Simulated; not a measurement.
# Ni: the cost of one run

Computed with an electronic-structure code (DFT r2SCAN, scalar-relativistic, plane waves, PAW, unless a step's input says otherwise).

The COD entry's cell or inner coordinates are ideal or old and differ from later refinements, so a difference from it is no clean test against experiment.

1 further run of the same task is left out (set aside as unsound or not needed).

## 1. The system as given

It takes space group Fm-3m (No. 225, cubic). The conventional cell has a = 3.940 Å, b = 3.940 Å, c = 3.940 Å, α = 90.00°, β = 90.00°, γ = 90.00°. Pt (site symmetry m-3m) is surrounded by 12 Pt at 2.79 Å.

Coordinates:

```xyz
1
Lattice="0.0000 1.9701 1.9701 1.9701 0.0000 1.9701 1.9701 1.9701 0.0000" Properties=species:S:1:pos:R:3 pbc="T T T"
Pt    0.0000    0.0000    0.0000
```

It is the result of an earlier relaxation at this level (volume 15.29 Å³/atom; gap on the mesh: none (metal)).

(A quick probe on a coarse mesh, which set the mesh and smearing, is not shown.)

## 3. Rough relaxation on the coarse mesh (Ni, the other end member)

File input.yaml:

```yaml
crystal:
  lattice:
    - [0.0, 1.8517351623, 1.8517351623]
    - [1.8517351623, 0.0, 1.8517351623]
    - [1.8517351623, 1.8517351623, 0.0]
  atoms:
    - { symbol: Ni, position: [0.0, 0.0, 0.0], spin: 0.86 }
basis:
  ecutwfc: 500
kpoints:
  mp_grid: { grid: [10, 10, 10] }
hamiltonian:
  xc: r2scan
scf:
  occupations: { method: gaussian, width: 0.1 }
output:
  forces: true
  stress: true
  eigenvalues: true
  populations: true
magnetization:
  spin_polarized: true
relax:
  adjacent_minimum: "off"
  f_tol: 0.05
  max_steps: 60
  cell: { stress_tol: 0.5 }
```

Command:

```console
dft run input.yaml --threads 1 --pin off --max-ram 2560MiB --backend cpu --events-out ev --progress --plain --runs-dir out
```

**Question.** How long does this run take on 1 thread of Arm Neoverse V1, shared host, and how much memory does it need?

About 26 s, with a peak of 0.32 GiB.
